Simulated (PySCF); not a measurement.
# C₅H₆F₃P: runs on many settings, part 2 of 2

PySCF 2.14.0. Atoms count from 0.

### Step 4. Indirect couplings: B97-2/cc-pVDZ

The job: settings as JSON, then the geometry in Å.

```
{"job": {"kind": "j", "xc": "B97-2", "basis": "cc-pVDZ", "grid": 3}, "charge": 0, "multiplicity": 1}
C     -2.082748     1.437853     0.022262
C     -1.144643     0.552133     0.319352
C     -0.376335    -0.169935    -0.700839
P     -0.154873    -2.026531    -0.577374
C      1.049722    -0.622331    -0.462989
C      1.765335    -0.275034     0.806081
F      3.006848    -0.786021     0.818773
F      1.906509     1.054617     0.964374
F      1.169273    -0.719005     1.924212
H     -2.325801     1.688064    -0.996932
H     -2.635654     1.949889     0.789096
H     -0.924297     0.322012     1.352576
H     -0.566941     0.179013    -1.712892
H     -0.417943    -2.073583     0.795642
H      1.727134    -0.503153    -1.305702
```

Level: B97-2/cc-pVDZ indirect spin-spin coupling, non-relativistic, gas phase.

The log of the run:

```text
coarse grid: 14032 points
cycle   1  E = -834.7097692788  dE =  1.456e+00  |g| = 9.469e-01  |ddm| = 7.184e+00
cycle   2  E = -834.5330806344  dE =  1.767e-01  |g| = 1.416e+00  |ddm| = 3.098e+00
cycle   3  E = -834.8694474457  dE = -3.364e-01  |g| = 8.964e-02  |ddm| = 1.853e+00
cycle   4  E = -834.8708157603  dE = -1.368e-03  |g| = 5.172e-02  |ddm| = 2.205e-01
cycle   5  E = -834.8714786421  dE = -6.629e-04  |g| = 1.469e-02  |ddm| = 9.270e-02
cycle   6  E = -834.8715356759  dE = -5.703e-05  |g| = 3.725e-03  |ddm| = 2.728e-02
cycle   7  E = -834.8715388991  dE = -3.223e-06  |g| = 1.047e-03  |ddm| = 6.921e-03
final grid: 191408 points
cycle   8  E = -834.8785766995  dE = -4.933e-05  |g| = 8.661e-03  |ddm| = 6.898e-02
cycle   9  E = -834.8785697583  dE =  6.941e-06  |g| = 1.065e-02  |ddm| = 2.570e-02
cycle  10  E = -834.8785890965  dE = -1.934e-05  |g| = 8.922e-04  |ddm| = 1.470e-02
cycle  11  E = -834.8785892673  dE = -1.708e-07  |g| = 2.492e-04  |ddm| = 1.667e-03
cycle  12  E = -834.8785892800  dE = -1.268e-08  |g| = 1.231e-04  |ddm| = 5.202e-04
cycle  13  E = -834.8785892837  dE = -3.783e-09  |g| = 2.841e-05  |ddm| = 2.029e-04
cycle  14  E = -834.8785892839  dE = -2.010e-10  |g| = 7.596e-06  |ddm| = 5.553e-05
converged SCF energy = -834.8785892839

Indirect spin-spin couplings (Hz)
  i      j    bonds     total        FC       PSO       DSO        SD
  0 C    3 P    3      1.783     3.704    -0.191    -0.078    -1.652
  0 C    6 F    5      1.244     1.338     0.189    -0.254    -0.029
  0 C    7 F    5      0.278     0.314    -0.028    -0.016     0.009
  0 C    8 F    5      0.759     0.743     0.101    -0.109     0.024
  0 C    9 H    1    144.606   143.774     0.150     0.682         -
  0 C   10 H    1    150.351   149.566     0.143     0.642         -
  0 C   11 H    2     -0.717     0.929    -1.231    -0.415         -
  0 C   12 H    3      4.173     4.420    -0.326     0.078         -
  0 C   13 H    4     -0.241    -0.204     0.071    -0.108         -
  1 C    3 P    2     -2.906    -2.672    -1.130     0.017     0.879
  1 C    6 F    4     -0.834    -0.735     0.129    -0.235     0.006
  1 C    7 F    4      0.168     0.019    -0.029     0.242    -0.064
  1 C    8 F    4      5.344     5.148     0.039     0.257    -0.099
  1 C    9 H    2     -0.431     1.407    -1.399    -0.439         -
  1 C   10 H    2      1.011     2.779    -1.316    -0.452         -
  1 C   11 H    1    144.101   143.141    -0.175     1.135         -
  1 C   12 H    2     -0.113     0.262    -0.325    -0.050         -
  1 C   13 H    3      4.914     4.722    -0.198     0.390         -
  1 C   14 H    3      2.004     2.131     0.152    -0.279         -
  2 C    3 P    1     -6.774    -6.347     0.080     0.244    -0.751
  2 C    6 F    3      7.450     7.464    -0.547    -0.257     0.789
  2 C    7 F    3      0.012    -0.082    -0.242     0.134     0.201
  2 C    8 F    3     -1.827    -1.767    -0.074     0.092    -0.078
  2 C    9 H    3      6.148     6.147    -0.153     0.155         -
  2 C   10 H    3     10.049    10.206     0.224    -0.381         -
  2 C   11 H    2      5.271     5.454    -0.199     0.017         -
  2 C   12 H    1    150.754   149.318     0.199     1.237         -
  2 C   13 H    2     -1.352    -1.623     0.103     0.168         -
  2 C   14 H    2     -0.253    -0.281    -0.007     0.035         -
  3 P    4 C    1    -15.292   -15.186     0.506     0.276    -0.887
  3 P    5 C    2     -0.697    -0.269    -0.352     0.084    -0.159
  3 P    6 F    3     -4.612    -1.839    -2.375    -0.156    -0.243
  3 P    7 F    3    -11.600    -8.266    -4.482    -0.427     1.575
  3 P    8 F    3    -21.156   -12.573    -8.707     0.152    -0.028
  3 P    9 H    4     -2.180    -1.268    -0.144    -0.228    -0.540
  3 P   10 H    4     -1.589    -1.214     0.101    -0.378    -0.098
  3 P   11 H    3      1.780     1.788    -0.027     0.043    -0.024
  3 P   12 H    2     12.253    11.980     0.851    -0.206    -0.372
  3 P   13 H    1    167.898   165.483     2.137     0.815    -0.537
  3 P   14 H    2     12.086    11.438     1.165    -0.196    -0.321
  4 C    6 F    2     38.121    40.283    -2.790     0.210     0.418
  4 C    7 F    2     29.762    31.271    -2.233     0.207     0.517
  4 C    8 F    2     35.680    37.447    -2.885     0.193     0.924
  4 C    9 H    4     -0.701    -0.682     0.106    -0.125         -
  4 C   10 H    4     -0.353    -0.292     0.176    -0.237         -
  4 C   11 H    3      1.000     0.883    -0.082     0.199         -
  4 C   12 H    2      0.477     0.443    -0.039     0.073         -
  4 C   13 H    2     -1.602    -1.906     0.105     0.198         -
  4 C   14 H    1    154.481   152.913     0.173     1.396         -
  5 C    6 F    1   -236.493  -216.886   -28.132     1.562     6.963
  5 C    7 F    1   -253.337  -233.469   -28.300     1.583     6.849
  5 C    8 F    1   -233.757  -214.229   -28.030     1.624     6.877
  5 C   12 H    3      3.208     3.194     0.147    -0.133         -
  5 C   13 H    3      4.213     4.045    -0.235     0.404         -
  5 C   14 H    2     -0.772    -0.898    -0.309     0.435         -
  6 F    7 F    2    130.861   103.667   -19.168    -0.036    46.397
  6 F    8 F    2    136.210   100.686    -9.680     0.053    45.151
  6 F    9 H    6     -0.586    -0.293     0.587    -0.880    -0.000
  6 F   10 H    6     -0.601    -0.219     0.552    -0.896    -0.038
  6 F   11 H    5      0.208     0.915     0.258    -0.983     0.017
  6 F   12 H    4      1.441     1.629     0.860    -1.168     0.120
  6 F   13 H    4      0.228     0.117     0.582    -0.342    -0.129
  6 F   14 H    3      3.290     3.398    -0.202     0.764    -0.669
  7 F    8 F    2    120.338   105.626   -28.304     0.118    42.897
  7 F    9 H    6     -0.158     0.015     0.173    -0.309    -0.037
  7 F   11 H    5      2.018     1.281    -0.223     1.050    -0.091
  7 F   12 H    4     -0.940    -0.624     0.235    -0.435    -0.115
  7 F   13 H    4     -0.582    -0.263     0.439    -0.744    -0.014
  7 F   14 H    3     -0.387    -1.022     0.751    -0.045    -0.070
  8 F    9 H    6      1.348     1.543     0.581    -0.769    -0.006
  8 F   10 H    6      0.399     0.425     0.198    -0.236     0.012
  8 F   11 H    5      1.183     0.862    -2.512     2.520     0.313
  8 F   12 H    4      4.062     4.512     1.017    -1.352    -0.116
  8 F   13 H    4      0.824     0.306    -2.122     2.528     0.112
  8 F   14 H    3     11.426    12.776     0.445    -1.813     0.018
  9 H   10 H    2     -0.219     0.547     2.681    -3.446         -
  9 H   11 H    3      9.353    10.778     1.564    -2.989         -
  9 H   12 H    4      0.569    -0.099    -1.143     1.811         -
  9 H   13 H    5     -0.238     0.031     0.512    -0.781         -
  9 H   14 H    5     -0.153    -0.037     0.375    -0.491         -
 10 H   11 H    3      6.222     6.458     0.026    -0.262         -
 10 H   12 H    4     -0.732    -0.194     0.984    -1.522         -
 10 H   14 H    5     -0.317     0.052     0.782    -1.151         -
 11 H   12 H    3      5.850     6.720     1.608    -2.477         -
 11 H   13 H    4      1.087    -0.229    -1.298     2.614         -
 11 H   14 H    4     -0.647    -0.203     1.041    -1.485         -
 12 H   13 H    3      5.105     6.201     1.145    -2.241         -
 12 H   14 H    3      6.154     5.601    -0.193     0.746         -
 13 H   14 H    3      5.192     6.259     1.173    -2.240         -
```

Wall time 57 s (1 thread of Arm Neoverse V1, shared host); peak memory 0.86 GiB.

This basis has no tight s functions, so the Fermi-contact terms are rough.

Key values: J(C5,F6) -241.2 Hz, J(P3,H13) 167.9 Hz, J(C4,H14) 154.5 Hz (means over like pairs).

### Step 5. Nuclear shieldings: revPBE/6-311G**

Same as in step 4 but for these lines:

```diff
@@ -1,2 +1,2 @@
-{"job": {"kind": "j", "xc": "B97-2", "basis": "cc-pVDZ", "grid": 3}, "charge": 0, "multiplicity": 1}
+{"job": {"kind": "nmr", "xc": "revPBE", "basis": "6-311G**", "pop": true}, "charge": 0, "multiplicity": 1}
 C     -2.082748     1.437853     0.022262
```

Method: GIAO revPBE/6-311G** NMR shielding, non-relativistic, gas phase.

The log of the run:

```text
coarse grid: 14032 points
cycle   1  E = -834.7077646315  dE =  1.255e+00  |g| = 1.007e+00  |ddm| = 3.376e+00
cycle   2  E = -834.2835757050  dE =  4.242e-01  |g| = 1.871e+00  |ddm| = 1.768e+00
cycle   3  E = -834.8784630213  dE = -5.949e-01  |g| = 1.471e-01  |ddm| = 1.256e+00
cycle   4  E = -834.8817500796  dE = -3.287e-03  |g| = 1.027e-01  |ddm| = 2.361e-01
cycle   5  E = -834.8840119344  dE = -2.262e-03  |g| = 3.700e-02  |ddm| = 1.024e-01
cycle   6  E = -834.8843358607  dE = -3.239e-04  |g| = 1.177e-02  |ddm| = 3.567e-02
cycle   7  E = -834.8843663855  dE = -3.052e-05  |g| = 4.208e-03  |ddm| = 1.101e-02
cycle   8  E = -834.8843703520  dE = -3.967e-06  |g| = 6.603e-04  |ddm| = 4.118e-03
final grid: 135016 points
cycle   9  E = -834.9002004101  dE = -1.128e-04  |g| = 1.245e-02  |ddm| = 6.093e-02
cycle  10  E = -834.9000930803  dE =  1.073e-04  |g| = 2.283e-02  |ddm| = 3.357e-02
cycle  11  E = -834.9002353285  dE = -1.422e-04  |g| = 3.641e-03  |ddm| = 2.687e-02
cycle  12  E = -834.9002385475  dE = -3.219e-06  |g| = 1.042e-03  |ddm| = 4.480e-03
cycle  13  E = -834.9002387891  dE = -2.416e-07  |g| = 4.043e-04  |ddm| = 1.157e-03
cycle  14  E = -834.9002388303  dE = -4.116e-08  |g| = 1.167e-04  |ddm| = 4.017e-04
cycle  15  E = -834.9002388333  dE = -3.057e-09  |g| = 3.641e-05  |ddm| = 1.094e-04
cycle  16  E = -834.9002388336  dE = -2.406e-10  |g| = 1.153e-05  |ddm| = 3.813e-05
converged SCF energy = -834.9002388336

GIAO shielding tensors (ppm)
atom      isotropic    diamagn.    paramagn.     s11        s22        s33       span
  0 C       70.497     251.884    -181.387    -36.507     88.950    159.048    195.555
  1 C       47.035     253.066    -206.031    -64.349     59.042    146.412    210.761
  2 C      153.117     251.997     -98.880    118.628    148.686    192.037     73.409
  3 P      557.277     965.775    -408.498    370.069    481.654    820.107    450.039
  4 C      155.827     255.196     -99.369    127.733    147.739    192.009     64.275
  5 C       51.403     246.668    -195.265     43.772     54.286     56.151     12.379
  6 F      229.787     465.499    -235.712    144.014    218.469    326.879    182.865
  7 F      230.344     473.264    -242.920    139.568    229.583    321.881    182.313
  8 F      237.789     474.438    -236.649    157.334    246.688    309.345    152.010
  9 H       26.502      31.495      -4.993     22.294     26.144     31.069      8.775
 10 H       26.856      30.061      -3.206     23.275     26.013     31.279      8.003
 11 H       26.025      32.811      -6.786     22.293     24.177     31.605      9.311
 12 H       29.757      32.646      -2.889     24.511     27.302     37.458     12.947
 13 H       31.195      31.565      -0.370     24.227     28.999     40.359     16.132
 14 H       30.019      30.959      -0.941     24.031     28.209     37.816     13.785
```

It took 52 s on 1 thread of Arm Neoverse V1, shared host; peak memory 0.81 GiB.

Key values: δ C1 139.7, C5 135.4, C0 116.3, C2 33.7, H11 6.12, H9 5.64 ppm.

### Step 6. Ultraviolet spectrum: HSE06/6-31G

Same as in step 5 but for these lines:

```diff
@@ -1,2 +1,2 @@
-{"job": {"kind": "nmr", "xc": "revPBE", "basis": "6-311G**", "pop": true}, "charge": 0, "multiplicity": 1}
+{"job": {"kind": "uv", "xc": "HSE06", "basis": "6-31G", "nstates": 12, "ntriplets": 5, "tda": false, "scf": {"diis": false, "max_cycle": 93}}, "charge": 0, "multiplicity": 1}
 C     -2.082748     1.437853     0.022262
```

Method: TDDFT HSE06/6-31G, vertical, gas phase, core orbitals frozen in the response.

The log of the run:

```text
final grid: 135016 points
cycle   1  E = -834.0454427102  dE =  1.605e+00  |g| = 9.043e-01  |ddm| = 4.019e+00
cycle   2  E = -833.8444832030  dE =  2.010e-01  |g| = 1.425e+00  |ddm| = 2.102e+00
cycle   3  E = -833.5540544253  dE =  2.904e-01  |g| = 1.829e+00  |ddm| = 2.705e+00
cycle   4  E = -832.3742355092  dE =  1.180e+00  |g| = 3.128e+00  |ddm| = 4.524e+00
cycle   5  E = -830.9254611854  dE =  1.449e+00  |g| = 3.804e+00  |ddm| = 6.400e+00
cycle   6  E = -810.4649996235  dE =  2.046e+01  |g| = 8.385e+00  |ddm| = 1.495e+01
cycle   7  E = -752.6265486754  dE =  5.784e+01  |g| = 8.587e+00  |ddm| = 8.547e+01
cycle   8  E = -713.0519364251  dE =  3.957e+01  |g| = 1.043e+01  |ddm| = 1.295e+02
cycle   9  E = -653.8546141480  dE =  5.920e+01  |g| = 1.006e+01  |ddm| = 1.064e+02
cycle  10  E = -660.5941861250  dE = -6.740e+00  |g| = 8.878e+00  |ddm| = 2.386e+02
[... 73 cycles left out ...]
cycle  84  E = -563.0150015059  dE = -1.419e+02  |g| = 7.479e+00  |ddm| = 2.535e+02
cycle  85  E = -421.0922709715  dE =  1.419e+02  |g| = 8.026e+00  |ddm| = 2.535e+02
cycle  86  E = -563.0150015060  dE = -1.419e+02  |g| = 7.479e+00  |ddm| = 2.535e+02
cycle  87  E = -421.0922709715  dE =  1.419e+02  |g| = 8.026e+00  |ddm| = 2.535e+02
cycle  88  E = -563.0150015060  dE = -1.419e+02  |g| = 7.479e+00  |ddm| = 2.535e+02
cycle  89  E = -421.0922709715  dE =  1.419e+02  |g| = 8.026e+00  |ddm| = 2.535e+02
cycle  90  E = -563.0150015060  dE = -1.419e+02  |g| = 7.479e+00  |ddm| = 2.535e+02
cycle  91  E = -421.0922709715  dE =  1.419e+02  |g| = 8.026e+00  |ddm| = 2.535e+02
cycle  92  E = -563.0150015059  dE = -1.419e+02  |g| = 7.479e+00  |ddm| = 2.535e+02
cycle  93  E = -421.0922709715  dE =  1.419e+02  |g| = 8.026e+00  |ddm| = 2.535e+02
SCF not converged, last energy = -421.0922709715
```

It took 1.9 min on 1 thread of Arm Neoverse V1, shared host; peak memory 0.68 GiB.

Diagnosis: The SCF swings between two densities 141.92 Eh apart: plain iteration without DIIS overshoots. Cure: turn DIIS on. Numbers printed on the way are no properties of the molecule.

### Step 7. Side by side: spin-spin couplings

Couplings (Hz), each a mean over the pairs like the one named, with basis size and wall time:

```
                       run   C5–F6  P3–H13  C4–H14  C2–H12  C0–H10  C0–H9  C1–H11  functions  time
PBE0/pcseg-1 in chloroform  -258.3   176.7   170.2   166.7   163.6  158.0   157.8        160  66 s
             B97-2/cc-pVDZ  -241.2   167.9   154.5   150.8   150.4  144.6   144.1        160  57 s
```

### Step 8. Comparing the runs: NMR shifts

Shifts (ppm) of some atoms, chosen among heavy atoms and hydrogens apart, means over like atoms, with basis size and wall time:

| run | C5 | C1 | C0 | H11 | H13 | P3 | F6 | functions | time |
| --- | --- | --- | --- | --- | --- | --- | --- | --- | --- |
| revPBE/3-21G | 127.2 | 118.2 | 105.1 | 5.77 | 1.50 | 28.7 | -118.8 | 97 | 18 s |
| revPBE/6-311G** | 135.4 | 139.7 | 116.3 | 6.12 | 0.95 | 45.8 | -97.5 | 206 | 52 s |

### Step 9. Outcome

What follows sums up all 2 parts.

```
                                                                  quantity                                            value
                              largest coupling of the table (PBE0/pcseg-1)  1J(C,F) C5–F6, -258.3 Hz (mean over like pairs)
                                     13C shifts against TMS (revPBE/3-21G)              127.2, 118.2, 105.1, 27.2, 25.3 ppm
                                      1H shifts against TMS (revPBE/3-21G)           5.83, 5.77, 5.56, 2.52, 2.24, 1.50 ppm
                                     31P shifts against PH3 (revPBE/3-21G)                                         28.7 ppm
  19F shifts against CFCl3 (revPBE/3-21G, means over atoms taken as alike)                                       -118.8 ppm
potential on the surface of density 0.002 e/bohr³, 1st and 99th percentile                               -0.75 V and 1.28 V
                                   range of J(C5,F6), mean over like pairs                              -258.3 to -241.2 Hz
                                                  range of the shift of C1                               118.2 to 139.7 ppm
                                             property runs in this session  5, of which 1 failed and 0 gave unsound results
```

**Reading.** Single values in the summary come from the first sound run of each kind (PBE0/pcseg-1; revPBE/3-21G), which need not be the best level. In the run at PBE0/pcseg-1, the largest coupling of the table is C5–F6 (mean over like pairs), -258.3 Hz, of which the Fermi-contact term gives -236.6 Hz. Couplings across rotatable bonds belong to this one conformer; where others are populated, the observed values are averages. Density functionals describe couplings to fluorine poorly, F–F couplings above all, so those rows are rough. At revPBE/3-21G: The largest span, 375 ppm, is at P3, where the paramagnetic term is -335 ppm. By nearest atom (revPBE/3-21G), the HOMO sits on C0 29 %; P3 25 % and the LUMO on P3 30 %; C0 19 %. The coupling C5–F6, as a mean over pairs of its kind, runs from -258.3 Hz (PBE0/pcseg-1 in chloroform) to -241.2 Hz (B97-2/cc-pVDZ). In ppm, C1 moves most: its shift spreads over 21.5 ppm, from 118.2 (revPBE/3-21G) to 139.7 (revPBE/6-311G**). Couplings from bases without tight functions are rough.
